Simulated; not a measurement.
# Two self-consistent states of GdTe2Pd2

An SCF can end in more than one state. Here GdTe2Pd2, a cell made from a known one by a point change, is run from each state found earlier: which lies lowest, and what else changes?

Program: an electronic-structure code. Level of theory: DFT, r2SCAN, plane waves, PAW. These are calculated values, not measurements.

## Step 1: Geometry

Cell: a = 4.133 Å, b = 4.133 Å, c = 8.740 Å, α = 90.10°, β = 90.04°, γ = 89.99°. First neighbours, in Å: Pd1: 1 Pd at 2.33, 1 Gd at 2.62; Pd2: 1 Pd at 2.33; Gd3: 4 Pd at 2.62 to 3.07, 5 Te at 3.05 to 3.46; Te4: 4 Gd at 3.05 to 3.27; Te5: 8 Te at 3.45 to 4.13, 1 Gd at 3.46, 3 Pd at 3.64 to 4.07.

Coordinates:

```
CELL_PARAMETERS angstrom
4.13264 0.00029 -0.00141
0.00029 4.13269 -0.00366
-0.00298 -0.00774 8.74018
ATOMIC_POSITIONS crystal
Pd 0.09436 0.03674 0.96666
Pd 0.47256 0.45488 0.96563
Gd 0.51869 0.97311 0.74644
Te 0.98617 0.46532 0.60869
Te 0.42298 0.00065 0.35335
```

The states: A, Gd3 up (collinear spin); B, Gd3 up, Te5 down (collinear spin). Each run reads its own saved solution as saved_state.

## Step 2: State A: the run

input.yaml reads:

```yaml
crystal:
  lattice:
    - [4.132636, 0.000291, -0.001409]
    - [0.000291, 4.132692, -0.003657]
    - [-0.00298, -0.007738, 8.740179]
  atoms:
    - { symbol: Pd, position: [0.094359, 0.036738, 0.966661] }
    - { symbol: Pd, position: [0.472561, 0.454881, 0.965634] }
    - { symbol: Gd, position: [0.518689, 0.973106, 0.746439] }
    - { symbol: Te, position: [0.986172, 0.465319, 0.608689] }
    - { symbol: Te, position: [0.422976, 0.00065, 0.353345] }
kpoints:
  mp_grid: { grid: [4, 4, 2], shift: [0.5, 0.5, 0.5] }
magnetization:
  spin_polarized: true
scf:
  occupations: { method: fermi_dirac }
  lower_state_search: "off"
  max_iter: 200
hamiltonian:
  pseudopotentials: { kind: paw }
  xc: r2scan
basis:
  ecutwfc: 500
  fft_grid_basis: typed
output:
  forces: true
  stress: true
  eigenvalues: true
  populations: true
  elf: true
  write_potential: true
  volumetric_format: npy
  dos:
    e_range: [-12, 8]
    de: 0.05
    projected: { site_lists: { Gd: [Gd], Pd: [Pd], Te: [Te] } }
checkpoint:
  read: saved_state
```

The log of the run:

```text
Warning: RAYON_NUM_THREADS=1 ignored (pool sized by the plan → 1); use --threads N
Gd: projections on atomic orbitals take those of the free atom [Kr 4d10] 4f7 5s2 5p6 5d1 6s2, of charge +0.00 (hamiltonian.pseudopotentials.projection_atoms); the dataset's partial waves leave at most 2.5e-4 of an orbital's norm unspanned inside its sphere
Engine: dft, x86_64-unknown-linux-gnu
Pseudopotentials: kind: paw
Pseudopotential: Pd, paw, valence charge 18, recommended cutoff 500 eV (meta_gga), Pd.paw
Pseudopotential: Gd, paw, valence charge 18, recommended cutoff 500 eV (meta_gga), Gd.paw
Pseudopotential: Te, paw, valence charge 16, recommended cutoff 500 eV (meta_gga), Te.paw
Functional definition: r2SCAN
  parameter k0 = 0.174
  parameter k1 = 0.065
  parameter a1 = 4.9479
  exchange = r2scan_x(k0 = k0, k1 = k1, a1 = a1)
  correlation = r2scan_c
Crystal: 5 atoms, lattice volume = 149.273 Å³
Basis set: ecut = 500 eV, 3805 PW (Γ), exchange–correlation on 128×128×256 points (64 copies of the dense FFT grid, shifted against one another)
Bands: 52, of which v1, the nominal top of the filled ones, is band 43 counted from 1 (42 counted from 0)
Symmetry: 1 space group operations
Space group: P1 (ITA 1), of the structure as read, at distance tolerance 5.3e-5 Å
k-points: 16 of 32 (time reversal used)
Non-local potential: Pd, projectors of the file, l = 0: 2, l = 1: 2, l = 2: 2, l = 3: 1
Non-local potential: Gd, projectors of the file, l = 0: 3, l = 1: 2, l = 2: 2, l = 3: 3
Non-local potential: Te, projectors of the file, l = 0: 2, l = 1: 2, l = 2: 2, l = 3: 2
PAW form: soft (Blöchl's): semilocal exchange-correlation on the pseudo side does not see the compensation charge
PAW frozen core: Pd, regenerated for the run's functional (the file was generated under x = pbe(κ = 0.804, μ = 0.2195149727645171), c = pbe(β = 0.06672455060314922))
PAW frozen core: Gd, regenerated for the run's functional (the file was generated under x = pbe(κ = 0.804, μ = 0.2195149727645171), c = pbe(β = 0.06672455060314922))
PAW frozen core: Te, regenerated for the run's functional (the file was generated under x = pbe(κ = 0.804, μ = 0.2195149727645171), c = pbe(β = 0.06672455060314922))
PAW one-centre angular grid: Pd, 590 points (default); XC on 160 Gauss nodes
PAW one-centre angular grid: Gd, 2702 points (default); XC on 224 Gauss nodes
PAW one-centre angular grid: Te, 590 points (default); XC on 160 Gauss nodes
Initial density: read from a saved state, or passed on in memory by an earlier SCF of this step, an earlier step, the calling program or the single point that the run made first
Initial wavefunctions: pseudopotential atomic-orbital guess
Functional: x = r2scan, c = r2scan; τ floored in thin density (d = 2e-4 eV/Å³)
iter 1 solved again at ethr=9.89e-6 eV; its pass at ethr=3.10e-3 eV (dr2=8.50e-3 eV) is discarded
SCF iter   1: F=-37307.430092 eV  HF=-37307.468079 eV  |F-HF|=3.80e-2  |Δ(HF+E_count)|=         —  Δρ=1.82e-3 (↑1.82e-3 ↓1.73e-3)  dr2=1.01e-2  dr2_τ=1.13e-1  dr2_m=3.54e-4  M=6.960 μB ∫|m|=7.359 μB  β_m=0.30  ethr=9.89e-6  ⟨swp⟩=2.2  Hψ=8984  notcnv=0
preconditioner: auto → Kerker (q_TF=auto, 2.489 Å⁻¹)  [metal: Δε(μ)=0.011 eV  Ē_g=6.912 eV  σ=0.100 eV  W_gap=0.03  n_scr=38 (ndim 8)  ℏωp=20.4 eV  f_vac=0.078  D(μ)=4.25/eV (n_scr^D=38)]
spin=Collinear: Kerker preconditioning applied to the charge; magnetization (m = ρ↑ − ρ↓) channel mixes plain (no charge-response kernel on spin).
SCF iter   2: F=-37307.464546 eV  HF=-37307.453595 eV  |F-HF|=1.10e-2  |Δ(HF+E_count)|=   1.45e-2  Δρ=1.30e-3 (↑1.30e-3 ↓1.11e-3)  dr2=1.53e-3  dr2_τ=3.55e-4  dr2_m=1.08e-4  M=6.977 μB ∫|m|=7.384 μB  β_m=0.33  ethr=9.89e-6  ⟨swp⟩=2.5  Hψ=3870  notcnv=0
SCF iter   3: F=-37307.465435 eV  HF=-37307.460548 eV  |F-HF|=4.89e-3  |Δ(HF+E_count)|=   6.95e-3  Δρ=8.99e-4 (↑8.99e-4 ↓7.71e-4)  dr2=6.49e-4  dr2_τ=1.54e-4  dr2_m=5.69e-5  M=6.975 μB ∫|m|=7.388 μB  β_m=0.58  ethr=1.78e-6  ⟨swp⟩=2.0  Hψ=2526  notcnv=0
SCF iter   4: F=-37307.465943 eV  HF=-37307.465839 eV  |F-HF|=1.04e-4  |Δ(HF+E_count)|=   5.29e-3  Δρ=2.12e-4 (↑2.03e-4 ↓2.12e-4)  dr2=1.90e-4  dr2_τ=8.27e-6  dr2_m=1.62e-5  M=6.965 μB ∫|m|=7.401 μB  β_m=0.58  ethr=7.54e-7  ⟨swp⟩=2.0  Hψ=2880  notcnv=0
SCF iter   5: F=-37307.466134 eV  HF=-37307.466095 eV  |F-HF|=3.86e-5  |Δ(HF+E_count)|=   2.57e-4  Δρ=1.52e-4 (↑1.24e-4 ↓1.52e-4)  dr2=4.19e-5  dr2_τ=6.10e-7  dr2_m=2.13e-5  M=6.954 μB ∫|m|=7.413 μB  β_m=0.79  ethr=2.21e-7  ⟨swp⟩=2.0  Hψ=2481  notcnv=0
SCF iter   6: F=-37307.466336 eV  HF=-37307.466250 eV  |F-HF|=8.68e-5  |Δ(HF+E_count)|=   1.54e-4  Δρ=1.72e-4 (↑1.55e-4 ↓1.72e-4)  dr2=1.50e-5  dr2_τ=5.77e-7  dr2_m=3.53e-5  M=6.933 μB ∫|m|=7.432 μB  β_m=0.90  ethr=4.87e-8  ⟨swp⟩=2.2  Hψ=2637  notcnv=0
SCF iter   7: F=-37307.466651 eV  HF=-37307.466503 eV  |F-HF|=1.48e-4  |Δ(HF+E_count)|=   2.54e-4  Δρ=2.22e-4 (↑2.02e-4 ↓2.22e-4)  dr2=8.95e-6  dr2_τ=8.28e-7  dr2_m=6.12e-5  M=6.906 μB ∫|m|=7.457 μB  β_m=0.95  ethr=1.74e-8  ⟨swp⟩=3.0  Hψ=3299  notcnv=0
SCF iter   8: F=-37307.466707 eV  HF=-37307.466548 eV  |F-HF|=1.59e-4  |Δ(HF+E_count)|=   4.52e-5  Δρ=2.30e-4 (↑2.10e-4 ↓2.30e-4)  dr2=9.05e-6  dr2_τ=9.57e-7  dr2_m=6.60e-5  M=6.902 μB ∫|m|=7.461 μB  β_m=0.97  ethr=1.04e-8  ⟨swp⟩=2.0  Hψ=2323  notcnv=0
SCF iter   9: F=-37307.466735 eV  HF=-37307.466569 eV  |F-HF|=1.65e-4  |Δ(HF+E_count)|=   2.07e-5  Δρ=2.32e-4 (↑2.15e-4 ↓2.32e-4)  dr2=7.17e-6  dr2_τ=9.94e-7  dr2_m=6.82e-5  M=6.900 μB ∫|m|=7.463 μB  β_m=0.18  ethr=1.04e-8  ⟨swp⟩=2.0  Hψ=2144  notcnv=0
SCF iter  10: F=-37307.466619 eV  HF=-37307.466460 eV  |F-HF|=1.58e-4  |Δ(HF+E_count)|=   1.09e-4  Δρ=2.10e-4 (↑1.93e-4 ↓2.10e-4)  dr2=6.78e-6  dr2_τ=2.12e-7  dr2_m=5.47e-5  M=6.909 μB ∫|m|=7.455 μB  β_m=0.14  ethr=8.34e-9  ⟨swp⟩=2.2  Hψ=2632  notcnv=0
SCF iter  11: F=-37307.466519 eV  HF=-37307.466379 eV  |F-HF|=1.41e-4  |Δ(HF+E_count)|=   8.18e-5  Δρ=1.95e-4 (↑1.81e-4 ↓1.95e-4)  dr2=6.30e-6  dr2_τ=2.64e-7  dr2_m=4.67e-5  M=6.917 μB ∫|m|=7.447 μB  β_m=1.00  ethr=7.88e-9  ⟨swp⟩=2.2  Hψ=2631  notcnv=0
SCF iter  12: F=-37307.466355 eV  HF=-37307.466266 eV  |F-HF|=8.92e-5  |Δ(HF+E_count)|=   1.13e-4  Δρ=1.71e-4 (↑1.57e-4 ↓1.71e-4)  dr2=5.76e-6  dr2_τ=5.65e-7  dr2_m=3.67e-5  M=6.932 μB ∫|m|=7.434 μB  β_m=1.00  ethr=7.33e-9  ⟨swp⟩=3.0  Hψ=3391  notcnv=0
SCF iter  13: F=-37307.466418 eV  HF=-37307.466314 eV  |F-HF|=1.04e-4  |Δ(HF+E_count)|=   4.83e-5  Δρ=1.77e-4 (↑1.74e-4 ↓1.77e-4)  dr2=2.64e-6  dr2_τ=6.23e-7  dr2_m=4.18e-5  M=6.926 μB ∫|m|=7.440 μB  β_m=0.55  ethr=6.69e-9  ⟨swp⟩=2.1  Hψ=2496  notcnv=0
SCF iter  14: F=-37307.466622 eV  HF=-37307.466470 eV  |F-HF|=1.52e-4  |Δ(HF+E_count)|=   1.56e-4  Δρ=2.10e-4 (↑2.10e-4 ↓2.07e-4)  dr2=3.99e-6  dr2_τ=5.19e-7  dr2_m=5.87e-5  M=6.909 μB ∫|m|=7.456 μB  β_m=0.97  ethr=3.07e-9  ⟨swp⟩=3.0  Hψ=3425  notcnv=0
SCF iter  15: F=-37307.466322 eV  HF=-37307.466240 eV  |F-HF|=8.17e-5  |Δ(HF+E_count)|=   2.31e-4  Δρ=1.62e-4 (↑1.57e-4 ↓1.62e-4)  dr2=4.70e-6  dr2_τ=5.34e-7  dr2_m=3.43e-5  M=6.935 μB ∫|m|=7.431 μB  β_m=0.59  ethr=3.07e-9  ⟨swp⟩=3.1  Hψ=3562  notcnv=0
SCF iter  16: F=-37307.466134 eV  HF=-37307.466090 eV  |F-HF|=4.41e-5  |Δ(HF+E_count)|=   1.50e-4  Δρ=1.15e-4 (↑1.11e-4 ↓1.15e-4)  dr2=3.71e-6  dr2_τ=1.09e-7  dr2_m=1.74e-5  M=6.958 μB ∫|m|=7.410 μB  β_m=0.31  ethr=3.07e-9  ⟨swp⟩=3.0  Hψ=3330  notcnv=0
SCF iter  17: F=-37307.466027 eV  HF=-37307.466006 eV  |F-HF|=2.11e-5  |Δ(HF+E_count)|=   8.40e-5  Δρ=8.06e-5 (↑7.44e-5 ↓8.06e-5)  dr2=4.03e-6  dr2_τ=3.23e-8  dr2_m=7.95e-6  M=6.976 μB ∫|m|=7.394 μB  β_m=1.00  ethr=3.07e-9  ⟨swp⟩=3.0  Hψ=3319  notcnv=0
SCF iter  18: F=-37307.465934 eV  HF=-37307.465934 eV  |F-HF|=3.18e-7  |Δ(HF+E_count)|=   7.18e-5  Δρ=2.22e-5 (↑1.74e-5 ↓2.22e-5)  dr2=1.96e-6  dr2_τ=1.60e-8  dr2_m=3.40e-7  M=7.009 μB ∫|m|=7.376 μB  β_m=1.00  ethr=3.07e-9  ⟨swp⟩=3.4  Hψ=3561  notcnv=0
SCF iter  19: F=-37307.465941 eV  HF=-37307.465940 eV  |F-HF|=1.13e-6  |Δ(HF+E_count)|=   6.19e-6  Δρ=3.12e-5 (↑2.88e-5 ↓3.12e-5)  dr2=1.84e-6  dr2_τ=3.61e-8  dr2_m=9.95e-7  M=7.003 μB ∫|m|=7.379 μB  β_m=1.00  ethr=2.28e-9  ⟨swp⟩=3.0  Hψ=3424  notcnv=0
SCF iter  20: F=-37307.465932 eV  HF=-37307.465932 eV  |F-HF|=1.73e-8  |Δ(HF+E_count)|=   8.00e-6  Δρ=7.72e-6 (↑7.46e-6 ↓7.72e-6)  dr2=2.43e-7  dr2_τ=2.91e-9  dr2_m=5.18e-8  M=7.016 μB ∫|m|=7.375 μB  β_m=1.00  ethr=2.14e-9  ⟨swp⟩=3.0  Hψ=3316  notcnv=0
SCF iter  21: F=-37307.465933 eV  HF=-37307.465933 eV  |F-HF|=1.14e-7  |Δ(HF+E_count)|=   5.05e-7  Δρ=6.49e-6 (↑6.30e-6 ↓6.49e-6)  dr2=6.97e-8  dr2_τ=5.38e-10  dr2_m=5.22e-8  M=7.017 μB ∫|m|=7.375 μB  ethr=1.16e-10  ⟨swp⟩=8.0  Hψ=12446  notcnv=0
the SCF closed 0.80 meV above the free energy of iteration 9 of the SCF that came to this state, or of a state that it met there and left: the closed state is not the lowest of this functional
The SCF converged. Along the directions that its mixing steps explored, a Ritz value of the dielectric operator 1 − χ₀K read negative at each of the last 4 readings (its real part and the size of its imaginary part sum to between -0.29 and -0.25).
SCF 1 converged in 21 iterations: F = -37307.465933 eV  dr2 = 6.97e-8
No search for a lower state was made along the close's negative reading: the deck asks for none (scf.lower_state_search: off) (following: asked_to_warn; scf.lower_state_search in the input reference).
SCF converged after 21 iterations
Magnetization: 7.0174 μB (46.5087 up, 39.4913 down)
Absolute magnetization: 7.3773 μB (∫|ρ↑−ρ↓|, with the PAW one-centre terms)
Spin contamination: 0.2326 ħ² per cell (⟨S²⟩ above its minimum at these occupations)
Per-site moments (μB) at R_I (Å): [(-0.03624094349595456, 0.9612203258418613), (-0.04071965172649046, 0.9612203258418613), (6.96945570258154, 1.0797524574507371), (-0.04671766014728158, 1.2601644427287162), (-0.018897981358242395, 1.4239512132300485)]
Free energy (F): -37307.465933 eV
Harris-Foulkes:  -37307.465933 eV  (|F-HF|=1.14e-7)
Internal energy: -37307.329672 eV  (E = F + TS)
E sigma→0 (E₀):  -37307.397803 eV
Entropy (-TS):   -0.136260 eV (-27.252 meV/atom)
Fermi energy:    9.487098 eV
--- Per-component energies (eV) ---
  E_band       = -1262.998454
  E_kinetic    = 1797.846866
  E_local      = -12479.601123  (includes V_loc(G=0)·N_el)
  E_nonlocal   = 103.646546
  E_hartree    = 5899.720871
  E_xc         = -773.308692
  E_vxc        = -967.131490  (∫ρ·V_xc dr)
  E_paw        = -23389.451017  (= ΣΔE_a)
  E_vpaw       = -1580.592198  (= ΣTr[D̂ρ^β])
  E_aug_tail   = 0.000140  (compensation charges beyond the density's cutoff)
  E_vtau       = 63.405549  (kinetic-family band-sum trace: ∫τ·v_τ [+ j·A + Jᵃ·Aᵃ] dr)
  E_ewald      = -8466.188127
  E_core_change = 0.004863  (= ΣΔE_core)
  E_smearing   = -0.136260  (= −TS)
  E_closure    = 0.000000  (closes the sum)
  Σ components = -37307.465933   (vs F -37307.465933, Δ=0.00e0)
--- Forces (eV/Å), atoms counted from 1 ---
  atom   1  Pd    -2.80154510    -2.38432137     0.77145630
  atom   2  Pd     2.36780453     2.58422511     0.53514430
  atom   3  Gd    -0.18935616    -0.24051193    -1.22962203
  atom   4  Te     0.69452983    -0.04750155     0.39882802
  atom   5  Te    -0.07143649     0.08809149    -0.47568680
  max |Σ_I F_I| component: 1.20e-4 eV/Å
--- Stress (GPa, compression-positive) ---
        0.006177       4.520920      -2.219897
        4.520920       0.819660       0.579879
       -2.219897       0.579879      -3.560158
  P = ⅓ Tr σ = -0.9114 GPa (-9.114 kbar)
--- Band table (eV; the first three rows and the last of 32) ---
  k-point 0 ↑: bands = ["-76.7237", "-76.5692", "-42.0125", "-41.6750", "-41.5821", "-41.4920", "-41.4543", "-41.3687", "-37.0803", "-28.1202", "-28.0858", "-28.0790", "-27.9733", "-27.9598", "-27.8588", "-27.8572", "-27.8133", "-27.7872", "-27.7802", "-13.9455", "-13.8644", "-13.8425", "-2.3652", "-0.8164", "4.4644", "4.4840", "4.5058", "4.5101", "4.5213", "4.5344", "4.5405", "5.2331", "5.4837", "5.6717", "6.0121", "6.2439", "6.6457", "6.8586", "7.0236", "7.6019", "7.9487", "8.0281", "8.2151", "8.3909", "8.9103", "9.2392", "9.5935", "10.1884", "10.9411", "12.0848", "12.8237", "12.9656"]
  k-point 1 ↑: bands = ["-76.7237", "-76.5692", "-42.0125", "-41.6750", "-41.5821", "-41.4920", "-41.4543", "-41.3687", "-37.0803", "-28.1202", "-28.0858", "-28.0790", "-27.9733", "-27.9598", "-27.8588", "-27.8572", "-27.8133", "-27.7872", "-27.7802", "-13.9455", "-13.8644", "-13.8425", "-2.3648", "-0.8173", "4.4645", "4.4835", "4.5058", "4.5105", "4.5216", "4.5347", "4.5409", "5.2303", "5.5076", "5.6439", "6.0119", "6.2860", "6.6722", "6.8060", "7.0251", "7.5854", "7.8693", "8.0500", "8.2236", "8.4703", "8.8856", "9.2030", "9.6509", "10.1362", "10.9124", "12.1675", "12.8499", "12.9779"]
  k-point 2 ↑: bands = ["-76.7215", "-76.5714", "-42.0135", "-41.6732", "-41.5844", "-41.4976", "-41.4569", "-41.3603", "-37.0779", "-28.1196", "-28.0859", "-28.0791", "-27.9739", "-27.9581", "-27.8590", "-27.8562", "-27.8133", "-27.7873", "-27.7798", "-13.9502", "-13.9207", "-13.8421", "-1.8091", "-0.8513", "4.4571", "4.4864", "4.5028", "4.5143", "4.5208", "4.5350", "4.5516", "5.1721", "5.6950", "5.8456", "6.0354", "6.1876", "6.5156", "6.8413", "7.2079", "7.3834", "7.4799", "7.9567", "8.0561", "8.2066", "8.5591", "8.8018", "9.4980", "9.8784", "10.5535", "12.0655", "12.9156", "13.0893"]
  k-point 15 ↓: bands = ["-76.7662", "-76.6175", "-42.0661", "-41.7111", "-41.6202", "-41.5460", "-41.5037", "-41.4198", "-33.4106", "-28.1284", "-28.0940", "-28.0876", "-27.9831", "-27.9685", "-27.8605", "-27.8581", "-27.8165", "-27.7914", "-27.7847", "-11.4397", "-11.3509", "-11.2601", "-1.8255", "-0.8457", "5.3238", "5.4381", "5.7248", "5.9939", "6.3467", "6.6870", "7.0046", "7.1589", "7.3322", "7.5632", "7.7309", "8.0084", "8.3014", "8.6912", "8.8191", "9.5347", "9.7821", "10.7373", "11.5469", "11.6288", "11.6515", "11.6750", "11.6865", "11.7185", "11.7861", "12.6656", "13.5383", "14.0172"]
--- Löwdin populations: 5 sites ---
  site symbol       q [e]    m [muB]
     0     Pd     17.3749    -0.0339
     1     Pd     17.4077    -0.0390
     2     Gd     18.2807     7.1708
     3     Te     16.0596    -0.0646
     4     Te     16.2669    -0.0232
  spilling = 0.007094 (of n_electrons = 86.000000)
```

Caution: the run may have ended on a state that is not the lowest.

Wall time 2.6 min (1 thread of an x86-64 CPU, shared host); peak memory 0.87 GiB.

## Step 3: State A: levels and charges

Counts of states in windows (eV from the Fermi level; tetrahedra), total and projected:

```tsv
from	to	total	up	down	Gd d	Gd f	Pd d	Te p
-6.0	-5.0	0.94	0.94	0.00	0.00	0.86	0.06	0.00
-5.0	-4.0	8.70	7.36	1.34	0.24	6.00	1.24	0.83
-4.0	-3.0	7.50	3.80	3.70	0.48	0.10	4.96	1.61
-3.0	-2.0	7.30	3.63	3.68	0.50	0.05	4.55	1.87
-2.0	-1.0	8.98	4.46	4.51	0.47	0.05	6.09	2.00
-1.0	0.0	4.43	2.25	2.18	0.33	0.02	1.85	2.00
0.0	1.0	3.16	1.58	1.58	0.33	0.03	0.28	1.93
1.0	2.0	2.00	1.00	1.00	0.81	0.26	0.24	0.22
2.0	3.0	8.30	1.01	7.30	1.04	6.42	0.24	0.16
```

Gathered by element (positive charge: electrons given up): Löwdin charges also hold the electrons that the projection spills.

```tsv
element	atoms	Löwdin charge (e)	sphere moment, size (μB)
Pd	2	+0.59 to +0.62	0.04
Gd	1	-0.28	6.97
Te	2	-0.27 to -0.06	0.02 to 0.05
```

The Löwdin projection spills 0.7 % of the electrons and depends on the orbitals chosen; where it disagrees with Bader's partition, neither is an observable.

The main site moments: Gd3 up.

(Continued in part 2 of 2.)
